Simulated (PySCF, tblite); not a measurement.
# C₄H₄ClGe radical: geometry, infrared bands and EPR parameters

Aim: predict the infrared bands and EPR parameters of C₄H₄ClGe radical (`[Cl][Ge@H]1[CH]=[C]C=[CH]1`).

Computed with tblite 0.8.0 and PySCF 2.14.0, with density-fitted response routines of our own, on a single molecule in the gas phase. Atoms are numbered from 0 throughout.

### 1 The molecule as given

10 atoms, charge 0, multiplicity 2; geometry from: force field or distance geometry start.

Bonds of the start (Å): Cl0–Ge1 2.14, Ge1–C2 1.93, C2–C3 1.29, C3–C4 1.40, C4–C5 1.33, C5–Ge1 1.94, Ge1–H6 1.51, C2–H7 1.08, C4–H8 1.10, C5–H9 1.08.

### 2 Optimising the geometry with GFN2-xTB

What the job is given:

```
{"job": {"kind": "relax", "xc": "GFN2-xTB", "basis": "xTB"}, "charge": 0, "multiplicity": 2}
Cl     2.283500    -1.165700    -1.309900
Ge     1.078000    -0.453900     0.306600
C      0.558100     1.380900     0.002100
C     -0.710800     1.345500    -0.233800
C     -1.462200     0.168300    -0.215400
C     -0.782600    -0.948000     0.032700
H      1.585000    -0.722200     1.705500
H      1.179500     2.261000     0.012800
H     -2.545500     0.095000    -0.411800
H     -1.173900    -1.956200     0.088600
```

Run with:

```
$ OMP_NUM_THREADS=1 python probes_run.py task.json out
```

This one command runs all jobs of the session in turn.

The program printed:

```text
step      E/eV     max force
  0    -461.28345    2.422
  1    -461.38303    0.986
  2    -461.41295    0.524
  3    -461.44093    0.335
  4    -461.45411    0.330
  5    -461.46622    0.322
  6    -461.47481    0.246
  7    -461.48028    0.204
  8    -461.48580    0.215
  9    -461.49279    0.321
 10    -461.50032    0.337
 11    -461.50638    0.207
 12    -461.50941    0.141
 13    -461.51054    0.076
 14    -461.51115    0.077
 15    -461.51172    0.080
 16    -461.51229    0.077
 17    -461.51279    0.088
 18    -461.51313    0.074
 19    -461.51336    0.042
 20    -461.51352    0.042
 21    -461.51366    0.034
 22    -461.51381    0.039
 23    -461.51396    0.036
 24    -461.51413    0.044
 25    -461.51432    0.042
 26    -461.51452    0.041
 27    -461.51469    0.035
 28    -461.51478    0.021
 29    -461.51482    0.014
 30    -461.51484    0.013
 31    -461.51487    0.014
 32    -461.51489    0.012
 33    -461.51491    0.014
 34    -461.51493    0.013
 35    -461.51494    0.012
 36    -461.51496    0.013
 37    -461.51500    0.016
 38    -461.51503    0.015
 39    -461.51506    0.014
 40    -461.51507    0.010
 41    -461.51509    0.010
 42    -461.51510    0.009
```

The steps of the relaxation: (not every step is listed)

```csv
step,energy from step 0 (eV),largest force (eV/Å)
0,0.0000,2.4224
1,-0.0996,0.9858
2,-0.1295,0.5242
3,-0.1575,0.3346
4,-0.1707,0.3304
5,-0.1828,0.3223
6,-0.1914,0.2460
7,-0.1968,0.2036
8,-0.2023,0.2148
10,-0.2169,0.3366
12,-0.2260,0.1414
14,-0.2277,0.0772
16,-0.2288,0.0767
18,-0.2297,0.0738
20,-0.2301,0.0418
22,-0.2304,0.0385
24,-0.2307,0.0438
26,-0.2311,0.0406
28,-0.2313,0.0212
30,-0.2314,0.0132
32,-0.2314,0.0122
34,-0.2315,0.0135
36,-0.2315,0.0130
37,-0.2315,0.0158
38,-0.2316,0.0153
39,-0.2316,0.0139
40,-0.2316,0.0103
41,-0.2316,0.0101
42,-0.2317,0.0094
```

Distances of close pairs at the start and the end, largest changes first:

```csv
bond,before (Å),after (Å),change (Å)
Ge1–C2,1.931,2.096,+0.165
Ge1–C5,1.944,1.991,+0.046
C3–C4,1.397,1.439,+0.042
Ge1–H6,1.512,1.552,+0.040
C4–H8,1.103,1.082,-0.022
Cl0–Ge1,2.138,2.127,-0.011
C4–C5,1.330,1.338,+0.008
C2–H7,1.077,1.070,-0.008
```

The next job starts from the end point, and lists it.

### 3 Vibrational analysis with GFN2-xTB

What the job is given:

```
{"job": {"kind": "ir", "xc": "GFN2-xTB", "basis": "xTB"}, "charge": 0, "multiplicity": 2}
Cl     2.366788    -1.342143    -1.201483
Ge     1.134210    -0.449906     0.284854
C      0.489872     1.520377    -0.024210
C     -0.778153     1.386850    -0.207573
C     -1.495003     0.139681    -0.217722
C     -0.773681    -0.959385     0.033199
H      1.714103    -0.864849     1.663186
H      1.115873     2.387146     0.004949
H     -2.558755     0.132997    -0.413396
H     -1.206373    -1.946114     0.055668
```

The program printed:

```text
mode    cm-1     km/mol
  1      57.3      1.93
  2      89.8      3.40
  3     206.9     14.16
  4     256.9      4.31
  5     349.2     20.65
  6     368.0     63.38
  7     418.4     26.85
  8     473.4     73.85
  9     562.4     88.69
 10     580.3     16.29
 11     695.8    100.91
 12     728.2     32.67
 13     740.9     22.09
 14     886.8      0.25
 15     943.7      6.98
 16    1039.1     27.24
 17    1087.4      3.25
 18    1245.6     10.20
 19    1536.7     26.45
 20    1590.9    448.60
 21    1693.3     56.18
 22    3044.9     27.77
 23    3080.1     28.55
 24    3153.1      4.57
```

Which atoms move in the most intense modes:

```csv
cm⁻¹,km/mol,atoms
368,63.4,"Ge1 26 %, Cl0 22 %, C3 19 %, C2 14 %"
473,73.8,"H6 44 %, C3 21 %"
562,88.7,"H6 70 %, C5 18 %"
696,100.9,"H7 70 %, C2 14 %"
728,32.7,"C5 26 %, C3 25 %, C4 20 %, H9 11 %"
1591,448.6,H6 76 %
1693,56.2,"C3 50 %, C2 33 %, H6 13 %"
3080,28.6,H9 89 %
```

### 4 EPR parameters: B3LYP/def2-TZVP-core+pcH-1

Same as in step 3 but for these lines:

```diff
@@ -1,2 +1,2 @@
-{"job": {"kind": "ir", "xc": "GFN2-xTB", "basis": "xTB"}, "charge": 0, "multiplicity": 2}
+{"job": {"kind": "epr", "basis": "pcH-1"}, "charge": 0, "multiplicity": 2}
 Cl     2.366788    -1.342143    -1.201483
```

With the program's defaults for keys left out, this is: UKS B3LYP, def2-TZVP-core on Ge, pcH-1 on C Cl H, non-relativistic, mean-field spin-orbit, GIAO.

The program printed:

```text
UKS, coarse grid
  cycle   1  E = -2691.89701655  |g| = 1.37e+00
  cycle   2  E = -2691.77445745  |g| = 1.05e+00
  cycle   3  E = -2691.96803255  |g| = 4.31e-01
  cycle   4  E = -2692.01414334  |g| = 1.48e-01
  cycle   5  E = -2692.02574047  |g| = 2.57e-02
  cycle   6  E = -2692.02609289  |g| = 8.08e-03
  cycle   7  E = -2692.02614136  |g| = 3.02e-03
  cycle   8  E = -2692.02615933  |g| = 1.66e-03
  cycle   9  E = -2692.02616554  |g| = 9.36e-04
UKS, final grid
  cycle   1  E = -2692.02620887  |g| = 9.38e-04
  cycle   2  E = -2692.02620918  |g| = 1.54e-03
  cycle   3  E = -2692.02621057  |g| = 3.85e-04
  cycle   4  E = -2692.02621107  |g| = 3.33e-04
  cycle   5  E = -2692.02621158  |g| = 1.23e-04
  cycle   6  E = -2692.02621162  |g| = 3.63e-05
  cycle   7  E = -2692.02621162  |g| = 1.56e-05
E = -2692.02621162 Eh   <S^2> = 0.7615 (exact 0.7500)
g shifts (ppm)      1          2          3
  rmc          -172       -172       -172
  gc            -13         17         30
  oz_so       -3438       -243       3286
  total       -3623       -398       3145
hyperfine (MHz)  atom isotope    a_iso     a_fc   dipolar eigenvalues
    0  35Cl       5.18       4.82     -6.77     -5.62     12.38
    1  73Ge    -100.80    -101.60    -13.37      6.60      6.77
    2   13C      -0.41      -0.44    -16.83     -2.17     19.00
    3   13C     325.42     325.54    -72.74    -54.00    126.74
    4   13C      33.68      33.74     -9.64     -3.32     12.95
    5   13C      24.26      24.42     -4.98      0.23      4.75
    6    1H      50.38      50.37     -1.67     -0.29      1.96
    7    1H      72.19      72.18     -5.22     -4.25      9.46
    8    1H      30.33      30.33     -6.40     -4.97     11.38
    9    1H       1.66       1.67     -3.09     -1.86      4.95
```

It took 2 min on 1 thread of Arm Neoverse V1, shared host; peak memory 1.1 GiB.

Principal g values 1.99870, 2.00192, 2.00546; g(iso) = 2.00203, against 2.00232 for a free electron.

Hyperfine couplings, nucleus by nucleus at this fixed geometry (no averaging over rotations):

```csv
nuclei,isotope,a(iso) (MHz),"a(iso) (G, at g = 2.0023)",largest dipolar term (MHz)
C3,13C,325.4,116.1,126.7
Ge1,73Ge,-100.8,-36.0,-13.4
H7,1H,72.2,25.8,9.5
H6,1H,50.4,18.0,2.0
C4,13C,33.7,12.0,13.0
H8,1H,30.3,10.8,11.4
C5,13C,24.3,8.7,-5.0
Cl0,35Cl,5.2,1.8,12.4
H9,1H,1.7,0.6,4.9
C2,13C,-0.4,-0.1,19.0
```

Mulliken spin populations:

```csv
atom,value (e)
Cl0,0.02
Ge1,0.16
C2,-0.15
C3,0.88
C4,-0.03
C5,0.06
H6,0.03
H7,0.03
H8,0.01
H9,0.00
```

In first order the couplings over 0.8 MHz of 1H, 35Cl give 64 distinct lines over 60.7 G.

Orbitals, density, ELF and potential are computed afterwards from the orbital file.

ELF in a plane through or near 8 of the atoms.

Ten even steps from '0' (0.00) to '9' (1.00):
```
0000000000000000000000000000
0000000000000000000000000000
0000000000000000000000000000
0000000016896200011000000000
0000000059999610366510000000
0000000039999733788730000000
0000000004782277699710000000
0000000013565384758300000000
0000000035788655797456640000
0000000121222201554899992000
0000001113661345811999992000
0000111221442761275378850000
0000122222126763674000000000
0000112211112368999300000000
0000001110000059999600000000
0000000000000037999400000000
0000000000000000221000000000
0000000000000000000000000000
0000000000000000000000000000
0000000000000000000000000000
```
The map spans 10.4 Å across and 10.1 Å up, centred on the molecule. Atoms in the plane (x, y in Å): Ge1 (-1.2, -0.4), C2 (-0.4, 1.5), C3 (0.9, 1.3), C4 (1.5, 0.0), C5 (0.7, -1.0), H7 (-1.0, 2.5), H8 (2.6, 0.0), H9 (1.1, -2.0).

On the surface of density 0.002 e/bohr³ the electrostatic potential runs from -0.54 V near Cl0 to 1.28 V near Ge1.

The spin density lies nearest to C3 64 %; Ge1 9 %; C2 9 % (beta excess).

### 5 What came out

| quantity | value |
| --- | --- |
| strongest single infrared mode (GFN2-xTB) | 1591 cm⁻¹, 449 km/mol |
| zero-point energy (GFN2-xTB) | 35.5 kcal/mol |
| g(iso) (B3LYP) | 2.00203 |
| ⟨S²⟩ | 0.762 (exact 0.75) |
| largest a(iso) | 13C on C3, 325.4 MHz |
| potential on the surface of density 0.002 e/bohr³, 1st and 99th percentile | -0.54 V and 1.28 V |

**Reading.** Over 42 steps the energy fell by 0.232 eV; of the close pairs, Ge1–C2 changed most, 1.931 to 2.096 Å. All 24 modes are real, so the xTB geometry is a minimum. The strongest single mode, at 1591 cm⁻¹, moves mainly H6. GFN2-xTB is a fitted tight-binding method: band positions and strengths are rough. Its intensities can rank the bands wrongly. C3 carries the largest spin population, 0.88 e. The isotropic g lies 0.3 ppt below the free-electron value. The hyperfine terms hold no scalar relativity, which the heavier nuclei need. The conformer search found further structures of the same energy, which may be mirror or relabelled copies of this one.
